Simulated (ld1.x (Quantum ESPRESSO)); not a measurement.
# Pseudopotential generation for promethium: PAW, PBEsol

Aim: build the potential from the settings below, then test how well it stands in for the atom: other configurations, scattering, ghost states and the plane-wave cutoff that it needs.

Method: ld1.x (Quantum ESPRESSO) 7.5, PBEsol, scalar-relativistic.

**1. The design**

Typed settings, in words:

```
element                 : promethium (Pm, Z = 61)
type                    : PAW
frozen core             : [Kr] 4d10
valence charge          : 15
reference configuration : 4f5 5s2 5p6 5d0 6s2 6p0
partial waves           : 5s (bound): rcut 2.10, rcutus 2.70 bohr; 6s (bound): rcut 2.10, rcutus 2.70 bohr; 5p (bound): rcut 2.90, rcutus 3.25 bohr; 6p (bound, empty): rcut 2.90, rcutus 3.25 bohr; 5d (bound, empty): rcut 2.60, rcutus 2.95 bohr; 5d channel at 2.7 Ry: rcut 2.60, rcutus 2.95 bohr; 4f (bound): rcut 1.40, rcutus 1.75 bohr; 4f channel at 0.6 Ry: rcut 1.40, rcutus 1.75 bohr
local potential         : all-electron potential smoothed inside 3.05 bohr (lloc = -1)
core correction         : a·sin(br)/r model core inside 0.85 bohr
augmentation charge     : BESSEL, radius 1.05 bohr
```

The outer shells as boxes (Hund's rule for the drawing; the calculation is spin-unpolarised):

```
[Kr] core
4d [↑↓][↑↓][↑↓][↑↓][↑↓]
4f [↑ ][↑ ][↑ ][↑ ][↑ ][  ][  ]
5s [↑↓]
5p [↑↓][↑↓][↑↓]
5d [  ][  ][  ][  ][  ]
6s [↑↓]
6p [  ][  ][  ]
```

The nodes and maxima of the atom's own shells, from an earlier all-electron run, set the scale for the radii.

All-electron outer shells of the reference configuration (PBEsol, scalar-relativistic, ld1.x):

```json
{"shell": "4p", "level (eV)": "-236.42", "outermost node (bohr)": "0.31", "outermost maximum (bohr)": "0.58"}
{"shell": "4d", "level (eV)": "-122.65", "outermost node (bohr)": "0.29", "outermost maximum (bohr)": "0.60"}
{"shell": "5s", "level (eV)": "-41.90", "outermost node (bohr)": "0.70", "outermost maximum (bohr)": "1.29"}
{"shell": "5p", "level (eV)": "-22.68", "outermost node (bohr)": "0.75", "outermost maximum (bohr)": "1.46"}
{"shell": "6s", "level (eV)": "-3.56", "outermost node (bohr)": "1.73", "outermost maximum (bohr)": "3.72"}
{"shell": "4f", "level (eV)": "-2.19", "outermost node (bohr)": "–", "outermost maximum (bohr)": "0.64"}
{"shell": "5d", "level (eV)": "-1.82", "outermost node (bohr)": "0.86", "outermost maximum (bohr)": "2.20"}
{"shell": "6p", "level (eV)": "-1.20", "outermost node (bohr)": "2.09", "outermost maximum (bohr)": "4.96"}
```

**2. Generation**

Input file Pm.in:

```
 &input
   title='Pm', zed=61., rel=1, dft='PBESOL', iswitch=3,
   config='[Xe] 4f5 5d0 6s2 6p0',
   nld=4, rlderiv=3.55, eminld=-5.0, emaxld=5.0, deld=0.02
 /
 &inputp
   pseudotype=3, lpaw=.true., tm=.true., lloc=-1, rcloc=3.05,
   nlcc=.true., rcore=0.85,
   which_augfun='BESSEL', rmatch_augfun=1.05,
   file_pseudopw='Pm.UPF', file_wfcaegen='ae.wfc', file_wfcncgen='nc.wfc', file_beta='beta', file_chi='chi', file_wfcusgen='us.wfc'
 /
8
5S  1  0   2.00   0.00  2.10  2.70  0.0
6S  2  0   2.00   0.00  2.10  2.70  0.0
5P  2  1   6.00   0.00  2.90  3.25  0.0
6P  3  1   0.00   0.00  2.90  3.25  0.0
5D  3  2   0.00   0.00  2.60  2.95  0.0
5D  3  2   0.00   2.70  2.60  2.95  0.0
4F  4  3   5.00   0.00  1.40  1.75  0.0
4F  4  3   0.00   0.60  1.40  1.75  0.0
 &test
   configts(1)='4f5 5s2 5p6 5d0 6s2 6p0'
 /
```

Launch:

```console
$ ld1.x < Pm.in > Pm.out
```

Output in Pm.out (without the banner and most projector matrices):

```text
     Program LD1 v.7.5
     --------------------------- All-electron run ----------------------------

     Pm
     scalar relativistic calculation

     atomic number is 61.00
     dft =PBESOL   lsd =0 sic =0 latt =0  beta=0.20 tr2=1.0E-14
     Exchange-correlation= PBESOL
                           (   1   4  10   8   0   0   0)
     mesh =1259 r(mesh) = 100.89962 a.u. xmin = -7.00 dx = 0.01250
     1 Ry =  13.60569312 eV, c = 137.03599908

     n l     nl                  e(Ry)          e(Ha)          e(eV)
     1 0     1S 1( 2.00)     -3307.7980     -1653.8990    -45004.8849
     2 0     2S 1( 2.00)      -537.8279      -268.9140     -7317.5214
     2 1     2P 1( 6.00)      -480.3455      -240.1727     -6535.4329
     3 0     3S 1( 2.00)      -117.2656       -58.6328     -1595.4799
     3 1     3P 1( 6.00)       -99.2193       -49.6096     -1349.9467
     4 0     4S 1( 2.00)       -23.2987       -11.6493      -316.9948
     4 1     4P 1( 6.00)       -17.3763        -8.6882      -236.4169
     3 2     3D 1(10.00)       -74.4760       -37.2380     -1013.2979
     5 0     5S 1( 2.00)        -3.0796        -1.5398       -41.8998
     5 1     5P 1( 6.00)        -1.6672        -0.8336       -22.6827
     4 2     4D 1(10.00)        -9.0146        -4.5073      -122.6504
     4 3     4F 1( 5.00)        -0.1609        -0.0804        -2.1889
     5 2     5D 1( 0.00)        -0.1337        -0.0668        -1.8190
     6 0     6S 1( 2.00)        -0.2617        -0.1308        -3.5602
     6 1     6P 1( 0.00)        -0.0885        -0.0442        -1.2039

     final scf error:  2.4E-15 reached in  30 iterations

     Etot =  -20033.942866 Ry,  -10016.971433 Ha, -272575.678673 eV

     Ekin =   21368.025949 Ry,   10684.012974 Ha,  290726.803703 eV
     Encl =  -48721.619738 Ry,  -24360.809869 Ha, -662891.406605 eV
     Eh   =    7769.673259 Ry,    3884.836629 Ha,  105711.790024 eV
     Exc  =    -450.022336 Ry,    -225.011168 Ha,   -6122.865797 eV

     normalization and overlap integrals

     s(1S/1S) =  1.000000  <r> =   0.0232  <r2> =    0.0007  r(max) =   0.0148
     s(2S/2S) =  1.000000  <r> =   0.0990  <r2> =    0.0116  r(max) =   0.0843
     s(2P/2P) =  1.000000  <r> =   0.0871  <r2> =    0.0093  r(max) =   0.0673
     s(3S/3S) =  1.000000  <r> =   0.2606  <r2> =    0.0776  r(max) =   0.2379
     s(3P/3P) =  1.000000  <r> =   0.2589  <r2> =    0.0777  r(max) =   0.2350
     s(4S/4S) =  1.000000  <r> =   0.5930  <r2> =    0.3969  r(max) =   0.5497
     s(4P/4P) =  1.000000  <r> =   0.6280  <r2> =    0.4485  r(max) =   0.5779
     s(3D/3D) =  1.000000  <r> =   0.2363  <r2> =    0.0657  r(max) =   0.1924
     s(5S/5S) =  1.000000  <r> =   1.4399  <r2> =    2.3337  r(max) =   1.2861
     s(5P/5P) =  1.000000  <r> =   1.6938  <r2> =    3.2656  r(max) =   1.4574
     s(4D/4D) =  1.000000  <r> =   0.6885  <r2> =    0.5502  r(max) =   0.6000
     s(4F/4F) =  1.000000  <r> =   1.0681  <r2> =    1.6274  r(max) =   0.6387
     s(5D/5D) =  1.000000  <r> =   3.3122  <r2> =   13.7275  r(max) =   2.2015
     s(6S/6S) =  1.000000  <r> =   4.3556  <r2> =   21.5269  r(max) =   3.7215
     s(6P/6P) =  1.000000  <r> =   6.0311  <r2> =   41.8377  r(max) =   4.9611

     ------------------------ End of All-electron run ------------------------

     --------------------- Generating PAW atomic setup --------------------

      Generating local potential from pseudized AE potential:
      Matching radius rcloc =   3.0500

      Local pseudo, rcloc= 3.047 Estimated cut-off energy=     2.64 Ry

      Computing core charge for nlcc:

       r > 0.85 : true rho core
       r < 0.85 : rho core = a sin(br)/r    a=  40.69  b=   3.07

      Integrated core pseudo-charge :  15.39
      Wfc-us  5S rcutus= 2.689  Estimated cut-off energy=     7.92 Ry
      Wfc-us  6S rcutus= 2.689  Estimated cut-off energy=    16.14 Ry
      Wfc-us  5P rcutus= 3.284  Estimated cut-off energy=     8.18 Ry
      Wfc-us  6P rcutus= 3.284  Estimated cut-off energy=    15.36 Ry
      Wfc-us  5D rcutus= 2.972  Estimated cut-off energy=    12.83 Ry
      Wfc-us  5D rcutus= 2.972  Estimated cut-off energy=    12.00 Ry
      Wfc-us  4F rcutus= 1.758  Estimated cut-off energy=    51.48 Ry
      Wfc-us  4F rcutus= 1.758  Estimated cut-off energy=    80.00 Ry

     Required augmentation: BESSEL   radius:    1.050000
     Suggested rho cutoff for augmentation: 139.43 Ry

     Estimated PAW energy = -561.673460 Ryd

     The PAW screened D coefficients
    -0.21697     1.04392     0.00000     0.00000     0.00000     0.00000
     0.00000     0.00000
     1.04392     0.52455     0.00000     0.00000     0.00000     0.00000
     0.00000     0.00000
     0.00000     0.00000    -1.19916     0.19804     0.00000     0.00000
     0.00000     0.00000
     0.00000     0.00000     0.19804    -0.09554     0.00000     0.00000
     0.00000     0.00000
     0.00000     0.00000     0.00000     0.00000    -0.14321    -0.03287
     0.00000     0.00000
     0.00000     0.00000     0.00000     0.00000    -0.03287     0.34173
     0.00000     0.00000
     0.00000     0.00000     0.00000     0.00000     0.00000     0.00000
    -2.11085    -1.28940
     0.00000     0.00000     0.00000     0.00000     0.00000     0.00000
    -1.28940    -1.16107

     The PAW descreened D coefficients (US)
     0.57657    -2.37770     0.00000     0.00000     0.00000     0.00000
     0.00000     0.00000
    -2.37770    -2.40714     0.00000     0.00000     0.00000     0.00000
     0.00000     0.00000
     0.00000     0.00000     6.67881    -2.84253     0.00000     0.00000
     0.00000     0.00000
     0.00000     0.00000    -2.84253    -4.63531     0.00000     0.00000
     0.00000     0.00000
     0.00000     0.00000     0.00000     0.00000     0.67926     1.85343
     0.00000     0.00000
     0.00000     0.00000     0.00000     0.00000     1.85343     2.18230
     0.00000     0.00000
     0.00000     0.00000     0.00000     0.00000     0.00000     0.00000
     5.54535     2.75026
     0.00000     0.00000     0.00000     0.00000     0.00000     0.00000
     2.75026     0.97309

     ------------------- End of pseudopotential generation -------------------

     [... the all-electron block is printed once more ...]


     Computing logarithmic derivative in   3.56226
     Computing logarithmic derivative in   3.56226
     Computing the partial wave expansion
     R is outside the sphere for l=    0 j= 0.00
     R is outside the sphere for l=    0 j= 0.00
     R is outside the sphere for l=    1 j= 0.00
     R is outside the sphere for l=    1 j= 0.00
     R is outside the sphere for l=    2 j= 0.00
     R is outside the sphere for l=    2 j= 0.00
     R is outside the sphere for l=    3 j= 0.00
     R is outside the sphere for l=    3 j= 0.00

     ---------------------- Testing the pseudopotential ----------------------

     Pm
     scalar relativistic calculation

     atomic number is 61.00   valence charge is 15.00
     dft = SLA  PW   PSX  PSC   lsd =0 sic =0 latt =0  beta=0.20 tr2=1.0E-14
     mesh =1259 r(mesh) = 100.89962 xmin = -7.00 dx = 0.01250

     n l     nl             e AE (Ry)        e PS (Ry)    De AE-PS (Ry)
     4 3     4F   1( 5.00)       -0.16088       -0.16099        0.00011
     1 0     5S   1( 2.00)       -3.07958       -3.07967        0.00009
     2 1     5P   1( 6.00)       -1.66715       -1.66724        0.00009
     3 2     5D   1( 0.00)       -0.13369       -0.13374        0.00005
     2 0     6S   1( 2.00)       -0.26167       -0.26170        0.00003
     3 1     6P   1( 0.00)       -0.08849       -0.08851        0.00002

     eps = 9.9E-15  iter = 14

     Etot =  -20033.942866 Ry,  -10016.971433 Ha, -272575.678673 eV
     Etotps =  -561.673464 Ry,    -280.836732 Ha,   -7641.956791 eV

     Ekin =     266.503362 Ry,     133.251681 Ha,    3625.962959 eV
     Encl =    -501.730629 Ry,    -250.865315 Ha,   -6826.392975 eV
     Ehrt =     123.575995 Ry,      61.787997 Ha,    1681.337065 eV
     Ecxc =    -450.022192 Ry,    -225.011096 Ha,   -6122.863840 eV
     (Ecc =     -37.851806 Ry,     -18.925903 Ha,    -515.000052 eV)

     ---------------------- End of pseudopotential test ----------------------
```

It took 2.5 s on 1 thread of Intel Xeon 6975P-C, shared host. (Generation and the later configuration tests together.)

Partial waves on a coarse radial grid (AE all-electron, PS pseudo):

| r (bohr) | 6s AE | 6s PS | 5d AE | 5d PS |
| --- | --- | --- | --- | --- |
| 0.163 | 0.0895 | 0.2182 | 0.1467 | 0.0010 |
| 0.325 | -0.0474 | 0.4115 | -0.0796 | 0.0080 |
| 0.488 | -0.1499 | 0.5619 | -0.2290 | 0.0260 |
| 0.650 | -0.0349 | 0.6539 | -0.1831 | 0.0579 |
| 0.813 | 0.1213 | 0.6826 | -0.0436 | 0.1049 |
| 0.975 | 0.2206 | 0.6500 | 0.1111 | 0.1648 |
| 1.138 | 0.2480 | 0.5654 | 0.2491 | 0.2345 |
| 1.300 | 0.2176 | 0.4444 | 0.3585 | 0.3078 |
| 1.463 | 0.1498 | 0.3025 | 0.4403 | 0.3796 |
| 1.625 | 0.0631 | 0.1573 | 0.4971 | 0.4434 |
| 1.788 | -0.0307 | 0.0200 | 0.5341 | 0.4954 |
| 1.950 | -0.1219 | -0.0996 | 0.5553 | 0.5325 |
| 2.113 | -0.2065 | -0.1998 | 0.5646 | 0.5546 |
| 2.275 | -0.2810 | -0.2803 | 0.5651 | 0.5627 |
| 2.438 | -0.3453 | -0.3456 | 0.5593 | 0.5600 |
| 2.600 | -0.3985 | -0.3985 | 0.5491 | 0.5501 |
| 2.763 | -0.4419 | -0.4419 | 0.5360 | 0.5364 |
| 2.925 | -0.4760 | -0.4760 | 0.5212 | 0.5212 |
| 3.088 | -0.5021 | -0.5021 | 0.5052 | 0.5052 |
| 3.250 | -0.5208 | -0.5208 | 0.4887 | 0.4887 |
| 3.413 | -0.5333 | -0.5333 | 0.4718 | 0.4718 |
| 3.575 | -0.5400 | -0.5400 | 0.4549 | 0.4549 |
| 3.738 | -0.5419 | -0.5419 | 0.4378 | 0.4378 |
| 3.900 | -0.5396 | -0.5396 | 0.4209 | 0.4209 |
| 4.063 | -0.5335 | -0.5335 | 0.4039 | 0.4039 |
| 4.225 | -0.5244 | -0.5244 | 0.3873 | 0.3873 |

**3. Configuration tests**

Input file Pm.test.in:

```
 &input
   title='Pm', zed=61., rel=1, dft='PBESOL', iswitch=2,
   config='[Xe] 4f5 5d0 6s2 6p0'
 /
 &test
   file_pseudo='Pm.UPF', nconf=8,
   configts(1)='4f5 5s2 5p6 5d0 6s2 6p0',
   configts(2)='4f5 5s2 5p6 5d0 6s1 6p0',
   configts(3)='4f5 5s2 5p6 5d0 6s0 6p0',
   configts(4)='4f4 5s2 5p6 5d0 6s0 6p0',
   configts(5)='4f5 5s2 5p6 5d1 6s1 6p0',
   configts(6)='4f5 5s2 5p6 5d0 6s1 6p1',
   configts(7)='4f5 5s2 5p6 5d0.5 6s1.5 6p0',
   configts(8)='4f5 5s1 5p6 5d0 6s2 6p0'
 /
```

Launch:

```console
$ ld1.x < Pm.test.in > Pm.test.out
```

Pm.test.out, the pseudopotential blocks:

```text
     ---------------------- Testing the pseudopotential ----------------------

     Pm
     scalar relativistic calculation

     atomic number is 61.00   valence charge is 15.00
     dft =SLA  PW   PSX  PSC   lsd =0 sic =0 latt =0  beta=0.20 tr2=1.0E-14
     mesh =1259 r(mesh) = 100.89962 xmin = -7.00 dx = 0.01250

     n l     nl             e AE (Ry)        e PS (Ry)    De AE-PS (Ry)
     4 3     4F   1( 5.00)       -0.16088       -0.16099        0.00011
     1 0     5S   1( 2.00)       -3.07958       -3.07967        0.00009
     2 1     5P   1( 6.00)       -1.66715       -1.66724        0.00009
     3 2     5D   1( 0.00)       -0.13369       -0.13374        0.00005
     2 0     6S   1( 2.00)       -0.26167       -0.26170        0.00003
     3 1     6P   1( 0.00)       -0.08849       -0.08851        0.00002

     eps = 4.8E-15  iter = 16

     Etot =  -20033.942866 Ry,  -10016.971433 Ha, -272575.678672 eV
     Etotps =  -561.673466 Ry,    -280.836733 Ha,   -7641.956809 eV

     Ekin =     266.503366 Ry,     133.251683 Ha,    3625.963010 eV
     Encl =    -501.730636 Ry,    -250.865318 Ha,   -6826.393062 eV
     Ehrt =     123.575997 Ry,      61.787998 Ha,    1681.337088 eV
     Ecxc =    -450.022192 Ry,    -225.011096 Ha,   -6122.863846 eV
     (Ecc =     -37.851806 Ry,     -18.925903 Ha,    -515.000052 eV)

     ---------------------- End of pseudopotential test ----------------------

     ---------------------- Testing the pseudopotential ----------------------

     Pm
     [...]
     n l     nl             e AE (Ry)        e PS (Ry)    De AE-PS (Ry)
     4 3     4F   1( 5.00)       -0.60282       -0.60411        0.00130
     1 0     5S   1( 2.00)       -3.52678       -3.52702        0.00024
     2 1     5P   1( 6.00)       -2.11321       -2.11615        0.00294
     3 2     5D   1( 0.00)       -0.53494       -0.53505        0.00012
     2 0     6S   1( 1.00)       -0.61061       -0.60948       -0.00113
     3 1     6P   1( 0.00)       -0.38535       -0.38244       -0.00291

     eps = 6.9E-15  iter = 24

     Etot =  -20033.509903 Ry,  -10016.754951 Ha, -272569.787911 eV
     Etotps =  -561.240767 Ry,    -280.620384 Ha,   -7636.069648 eV
     dEtot_ae =       0.432963 Ry
     dEtot_ps =       0.432698 Ry,   Delta E=       0.000265 Ry

     [...]
     ---------------------- End of pseudopotential test ----------------------

     ---------------------- Testing the pseudopotential ----------------------

     Pm
     [...]
     n l     nl             e AE (Ry)        e PS (Ry)    De AE-PS (Ry)
     4 3     4F   1( 5.00)       -1.11842       -1.12698        0.00856  !
     1 0     5S   1( 2.00)       -4.04851       -4.05392        0.00541  !
     2 1     5P   1( 6.00)       -2.63052       -2.64412        0.01360  !
     3 2     5D   1( 0.00)       -0.99548       -0.99774        0.00225
     2 0     6S   1( 0.00)       -0.98657       -0.98342       -0.00315
     3 1     6P   1( 0.00)       -0.70339       -0.68999       -0.01340  !

     eps = 7.4E-15  iter = 19

     Etot =  -20032.713119 Ry,  -10016.356560 Ha, -272558.947124 eV
     Etotps =  -560.445855 Ry,    -280.222927 Ha,   -7625.254312 eV
     dEtot_ae =       1.229746 Ry
     dEtot_ps =       1.227611 Ry,   Delta E=       0.002135 Ry

     [...]
     ---------------------- End of pseudopotential test ----------------------
```

5 tests gave no usable energy difference (4f4 5s2 5p6 5d0 6s0 6p0; 4f5 5s2 5p6 5d1 6s1 6p0; 4f5 5s2 5p6 5d0 6s1 6p1; 4f5 5s2 5p6 5d0.5 6s1.5 6p0; others); the test run stopped with "negative rho".

The tests as a table, with energies relative to 4f5 5s2 5p6 5d0 6s2 6p0.

```csv
valence configuration,charge,ΔE all-electron (eV),error AE − PS (meV)
4f5 5s2 5p6 5d0 6s1 6p0,+1,5.891,+3.6
4f5 5s2 5p6 5d0 6s0 6p0,+2,16.732,+29
```

**4. Scattering by logarithmic derivatives**

Taken from the files of the generation run. The phase is arctan(r·u′/u) with u = r·R, unwrapped, with energies in Ry. A pole is an energy at which the radial function vanishes at the test radius. The pseudo phase is shifted by a multiple of π to meet the all-electron one at the reference energy. Levels narrower than the energy grid can be missing from the poles. Left out: s, p, where the overlap operator is not positive , so their phases aren't trusted. The last column is the largest difference on the grid between −1 and +1 Ry.

| channel | radius (bohr) | reference (Ry) | poles AE | poles PS | window around the reference with phases within 0.05 rad (Ry) | largest difference near zero (rad) |
| --- | --- | --- | --- | --- | --- | --- |
| d | 3.56 | -0.13 | 0.29, 3.84 | 0.30, 3.91 | below 1.6 | 0.012 |
| f | 3.56 | -0.16 | -0.14, 2.38 | -0.14, 2.39 | below 3.6 | 0.000 |

Phases (rad) along the scan:

| E (Ry) | d AE | d PS | f AE | f PS |
| --- | --- | --- | --- | --- |
| -5.00 | 1.444 | 1.444 | 1.450 | 1.450 |
| -4.48 | 1.437 | 1.437 | 1.444 | 1.444 |
| -3.96 | 1.428 | 1.428 | 1.437 | 1.437 |
| -3.44 | 1.417 | 1.417 | 1.429 | 1.429 |
| -2.92 | 1.403 | 1.404 | 1.418 | 1.418 |
| -2.40 | 1.384 | 1.385 | 1.405 | 1.405 |
| -1.88 | 1.357 | 1.359 | 1.387 | 1.387 |
| -1.36 | 1.312 | 1.314 | 1.363 | 1.363 |
| -0.84 | 1.211 | 1.214 | 1.325 | 1.325 |
| -0.32 | 0.593 | 0.597 | 1.220 | 1.220 |
| 0.20 | -1.506 | -1.503 | -1.931 | -1.931 |
| 0.72 | -1.746 | -1.738 | -2.284 | -2.284 |
| 1.24 | -1.984 | -1.965 | -3.871 | -3.870 |
| 1.76 | -3.053 | -2.981 | -4.524 | -4.523 |
| 2.28 | -4.330 | -4.326 | -4.692 | -4.689 |
| 2.80 | -4.564 | -4.563 | -4.794 | -4.787 |
| 3.32 | -4.656 | -4.654 | -4.919 | -4.899 |
| 3.84 | -4.712 | -4.707 | -5.315 | -5.172 |
| 4.36 | -4.759 | -4.747 | -7.244 | -6.832 |
| 4.88 | -4.811 | -4.784 | -7.658 | -7.578 |

**5. Plane-wave convergence, by spherical Bessel functions**

A separate test, outside the generator: the pseudo-atom's Hamiltonian at the reference potential is diagonalised in spherical Bessel functions j_l(qr) that vanish at 20 bohr, with q² up to the cutoff.

No cutoffs are read. The overlap operator is not positive in s, p (lowest eigenvalue -0.394), so the test is not defined there. The ghost test is not conclusive.

**6. Results**

| quantity | value |
| --- | --- |
| cutoffs | not determined |
| bound ghosts | not determined |
| largest test error (AE − PS) | +29 meV, for 4f5 5s2 5p6 5d0 6s0 6p0 (5 tests unsolved) |
| largest phase difference near zero energy, channels read | 0.012 rad |
| lowest eigenvalue of the overlap (Bessel basis) | -0.394 (s) |

What this shows: The overlap operator is not positive definite in s, p, so a plane-wave run would break down once the basis is large enough. By total energies transferability is fair where solved: the largest error is 29 meV on 16.7 eV, for 4f5 5s2 5p6 5d0 6s0 6p0. The test run broke off, so later configurations gave nothing; the verdict rests on few tests. No cutoffs are read. Ghosts could not be judged. Near zero energy the phases of the channels with partial waves that could be evaluated agree within 0.012 rad. All of this concerns the isolated atom, not yet a solid.
